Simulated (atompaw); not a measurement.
# Pseudopotential generation for lutetium: PAW (atompaw), PBE

Task: generate the file, and judge it by its logarithmic derivatives, its ghosts and its cutoff.

Method: atompaw 4.2.0.5, PBE, scalar-relativistic.

### Step 1. Settings

Typed settings, in words:

| Item | Value |
| --- | --- |
| element | lutetium (Lu, Z = 71) |
| type | PAW |
| frozen core | [Kr] 4d10 |
| valence charge | 25 |
| reference configuration | 4f14 5s2 5p6 5d1 6s0 6p0 (charge +2) |
| partial waves | 5s (bound): rc 1.65 bohr; 6s (bound, empty): rc 2.65 bohr; 5p (bound): rc 1.45 bohr; 6p (bound, empty): rc 2.65 bohr; 5d (bound): rc 2.05 bohr; 5d channel at -0.7 Ry: rc 2.65 bohr; 4f (bound): rc 0.60 bohr; 4f channel at -0.7 Ry: rc 0.60 bohr |
| local potential | bessel scheme, radius 1.75 bohr |
| core correction | smooth core density matched at 2.20 bohr |
| augmentation charge | besselshape compensation charge, radius 2.15 bohr; PAW radius 2.65 bohr; waves and projectors: custom rrkj vanderbiltortho |

### Step 2. Generation

File Lu.input:

```
Lu 71
GGA-PBE scalarrelativistic loggrid 2001 logderivrange -8 5 326
6 6 5 4 0 0
6 0 0
6 1 0
5 2 1
0 0 0
c
c
c
c
v
v
c
c
c
v
v
c
c
v
v
3
2.65 2.15 1.75 2.20
n
n
y
-0.7
n
y
-0.7
n
custom rrkj vanderbiltortho besselshape
bessel
1.65
2.65
1.45
2.65
2.05
2.65
0.60
0.60
PWSCFOUT
UPFDX 0.0125d0 UPFXMIN -7.d0 UPFZMESH 71.d0
END
```

Launch:

```sh
atompaw < Lu.input > Lu.log
```

What the program wrote to the file Lu (summary file):

```text
 Completed calculations for Lu (AE)

 Exchange-correlation type: GGA, Perdew-Burke-Ernzerhof

 Radial integration grid is logarithmic 
 r0 =   9.6007809E-05 h =   6.8165544E-03   n =      2001 rmax =   8.0000000E+01

 Scalar relativistic calculation

 AEatom converged in  36 iterations
   nz     =  71.00
   delta  =       1.431598125549E-15

 All Electron Orbital energies:         
  n  l      occupancy      energy
  1  0      2.0000000E+00 -4.6496249E+03
  2  0      2.0000000E+00 -7.9236611E+02
  3  0      2.0000000E+00 -1.8040224E+02
  4  0      2.0000000E+00 -3.6778481E+01
  5  0      2.0000000E+00 -5.5692307E+00
  6  0      0.0000000E+00 -1.2108707E+00
  2  1      6.0000000E+00 -6.9713675E+02
  3  1      6.0000000E+00 -1.5183025E+02
  4  1      6.0000000E+00 -2.7405550E+01
  5  1      6.0000000E+00 -3.4054058E+00
  6  1      0.0000000E+00 -8.3761618E-01
  3  2      1.0000000E+01 -1.1755434E+02
  4  2      1.0000000E+01 -1.5185497E+01
  5  2      1.0000000E+00 -1.1070929E+00
  4  3      1.4000000E+01 -1.7867947E+00

 Total energy
   Total                    :   -29125.17162509003902

 ---
 Completed calculations for Lu (SC)

 Exchange-correlation type: GGA, Perdew-Burke-Ernzerhof

 Radial integration grid is logarithmic 
 r0 =   9.6007809E-05 h =   6.8165544E-03   n =      2001 rmax =   8.0000000E+01

 Scalar relativistic calculation

 SCatom converged in   4 iterations
   nz     =  71.00
   delta  =       7.496885291361E-17

 Valence Electron Orbital energies:         
  n  l      occupancy      energy
   5  0      2.0000000E+00 -5.5692307E+00
   6  0      0.0000000E+00 -1.2108707E+00
   5  1      6.0000000E+00 -3.4054058E+00
   6  1      0.0000000E+00 -8.3761618E-01
   5  2      1.0000000E+00 -1.1070929E+00
   4  3      1.4000000E+01 -1.7867947E+00

 Total energy
   Total                    :   -29125.17162511161587
   Valence                  :    -1078.31405594939451

 PAW parameters: 
       lmax =            3
         rc =    2.6658718722712451     
        irc =         1502
   rc_shape =    2.1580596316952967     
    rc_vloc =    1.7589249027016014     
    rc_core =    2.2026475378551784     
   Vloc: truncated form - Vps(r)=A.sin(qr)/r for r<rc
   Projector type: RRKJ pseudization + Vanderbilt ortho.
   Bessel compensation charge shape zeroed at   2.1581E+00

 Number of basis functions     8
 No.   n  nodes  l      Energy         Cp coeff         Occ
  1    5    4    0   -0.5569231E+01 -0.7190625E+00  0.2000000E+01
  2    6    5    0   -0.1210871E+01  0.2403466E+01  0.0000000E+00
  3    5    3    1   -0.3405406E+01 -0.6071614E+00  0.6000000E+01
  4    6    4    1   -0.8376162E+00  0.9900907E+01  0.0000000E+00
  5    5    2    2   -0.1107093E+01 -0.3160115E+02  0.1000000E+01
  6  999    3    2   -0.7000000E+00 -0.2909334E+01  0.0000000E+00
  7    4    0    3   -0.1786795E+01 -0.2892604E+01  0.1400000E+02
  8  999    1    3   -0.7000000E+00 -0.2658068E+02  0.0000000E+00

 Eigenvalues of overlap operator (in the basis of projectors):
    1        4.39225078E-02
    2        2.14444432E-01
    3        4.62169409E-01
    4        1.23153863E+00
    5        2.71960440E+01
    6        3.84024363E+02
    7        4.45368113E+02
    8        6.11729678E+03

 Orbital leakage outside PAW augmentation regions
   orb  is_core?  %out_of_sphere
   1 0    T           0.00
   2 0    T           0.00
   3 0    T          -0.00
   4 0    T           0.00
   5 0    F           0.26
   6 0    F          66.03
   2 1    T          -0.00
   3 1    T           0.00
   4 1    T           0.00
   5 1    F           1.81
   6 1    F          85.91
   3 2    T           0.00
   4 2    T           0.00
   5 2    F          28.69
   4 3    F           0.31

 Summary of PAW energies
   Total valence energy     :  -1078.32952404489197
   Smooth energy            :    508.27412328073797
   One center               :  -1586.60364732562994
   Smooth kinetic           :    573.98133841385277
   Vloc energy              :    -28.06165758600397
   Smooth exch-corr         :    -48.79366670557864
   One-center xc            :   -550.84893960067848
```

It took 17 s on 1 thread of Intel Xeon 6975P-C, shared host.

All-electron and pseudo partial waves u(r) = r·R(r), from the program's wave files:

```
r (bohr)   4f AE   4f PS    6p AE    6p PS
   0.102  0.1381  0.0182  -0.0485  -0.0009
   0.204  0.5990  0.2185  -0.0662  -0.0037
   0.306  0.9912  0.6799   0.1061  -0.0079
   0.408  1.1704  1.0912   0.1635  -0.0132
   0.510  1.1851  1.1881   0.0983  -0.0190
   0.612  1.1132  1.1132  -0.0168  -0.0245
   0.713  1.0079  1.0079  -0.1279  -0.0290
   0.815  0.8941  0.8941  -0.2135  -0.0318
   0.917  0.7855  0.7855  -0.2655  -0.0319
   1.019  0.6868  0.6868  -0.2857  -0.0288
   1.121  0.5994  0.5994  -0.2793  -0.0216
   1.223  0.5229  0.5229  -0.2521  -0.0101
   1.325  0.4564  0.4564  -0.2095   0.0063
   1.427  0.3987  0.3987  -0.1565   0.0275
   1.529  0.3487  0.3487  -0.0969   0.0536
   1.631  0.3054  0.3054  -0.0338   0.0842
   1.733  0.2678  0.2678   0.0304   0.1190
   1.835  0.2352  0.2352   0.0937   0.1571
   1.937  0.2068  0.2068   0.1550   0.1978
   2.038  0.1823  0.1823   0.2128   0.2398
   2.140  0.1607  0.1607   0.2673   0.2828
   2.242  0.1419  0.1419   0.3176   0.3255
   2.344  0.1253  0.1253   0.3635   0.3668
   2.446  0.1108  0.1108   0.4048   0.4058
   2.548  0.0981  0.0981   0.4415   0.4417
   2.650  0.0869  0.0869   0.4737   0.4737
```

### Step 3. Logarithmic derivatives

Taken from the files of the generation run. The phase is arctan(r·u′/u) with u = r·R, unwrapped, with energies in Ry. A pole is an energy at which the radial function vanishes at the test radius. The pseudo phase is shifted by a multiple of π to meet the all-electron one at the reference energy. Levels narrower than the energy grid can be missing from the poles. The last column is the largest difference on the grid between −1 and +1 Ry.

```tsv
channel	radius (bohr)	reference (Ry)	poles AE	poles PS	window around the reference with phases within 0.05 rad (Ry)	largest difference near zero (rad)
s	2.67	-1.21	-5.53, 1.67	-5.53, 1.06	below 0.8	0.051
p	2.67	-0.84	-3.25, 3.32	-3.25, 2.10	below -0.1	0.101
d	2.67	-1.11	-0.30	-0.30, 4.73	below 1.6	0.004
f	2.67	-1.79	-1.76, 3.02	-1.76, 3.04	the whole range	0.002
```

Phases (rad) along the scan:

```
E (Ry)    p AE    p PS    f AE    f PS
 -8.00   1.419   1.417   1.437   1.437
 -7.52   1.413   1.410   1.432   1.432
 -7.04   1.405   1.403   1.428   1.428
 -6.56   1.396   1.393   1.422   1.422
 -6.08   1.385   1.382   1.417   1.417
 -5.60   1.371   1.368   1.410   1.410
 -5.12   1.352   1.349   1.402   1.402
 -4.64   1.324   1.320   1.393   1.393
 -4.16   1.267   1.262   1.383   1.383
 -3.68   0.952   0.942   1.371   1.371
 -3.20  -1.611  -1.612   1.355   1.355
 -2.72  -1.754  -1.756   1.335   1.335
 -2.24  -1.820  -1.822   1.302   1.302
 -1.76  -1.887  -1.889  -1.628  -1.627
 -1.28  -1.981  -1.982  -1.871  -1.871
 -0.80  -2.149  -2.149  -1.941  -1.941
 -0.32  -2.535  -2.547  -2.052  -2.052
  0.16  -3.417  -3.504  -2.283  -2.283
  0.64  -4.119  -4.215  -2.919  -2.918
  1.12  -4.396  -4.484  -3.933  -3.931
  1.60  -4.527  -4.618  -4.376  -4.375
  2.08  -4.603  -4.710  -4.553  -4.552
  2.56  -4.654  -4.793  -4.649  -4.647
  3.04  -4.693  -4.894  -4.715  -4.712
  3.52  -4.725  -5.074  -4.769  -4.765
  4.00  -4.754  -5.608  -4.822  -4.817
  4.48  -4.783  -6.919  -4.887  -4.877
  4.96  -4.814  -7.430  -4.984  -4.962
```

### Step 4. Cutoff and ghost test in a Bessel basis

This step uses the generator's waves and projectors in a separate script. Basis: spherical Bessel functions vanishing at 20 bohr, q² up to the cutoff; potential fixed at the reference.

Even at 400 Ry an occupied level stays 6 mRy from its reference, so no cutoffs are read. The ghost test is not conclusive.

### Step 5. What came out

```
                                                quantity                                              value
                                                 cutoffs                                     not determined
                                            bound ghosts                                     not determined
largest phase difference near zero energy, channels read                                          0.101 rad
         lowest eigenvalue of the overlap (Bessel basis)                                          0.251 (d)
        share of valence orbitals outside the PAW sphere  5s 0 %, 6s 66 %, 5p 2 %, 6p 86 %, 5d 29 %, 4f 0 %
                                                UPF file                                            written
```

**Reading.** Even at 400 Ry an occupied level stays 6 mRy from its reference, so no cutoffs are read. Ghosts could not be judged. Near zero energy the largest phase difference among the channels read is 0.10 rad, in the p channel. In the s channel the atom's pole at 1.67 Ry sits lower, at 1.06 Ry, in the pseudo curve. All of this concerns the isolated atom, not yet a solid.
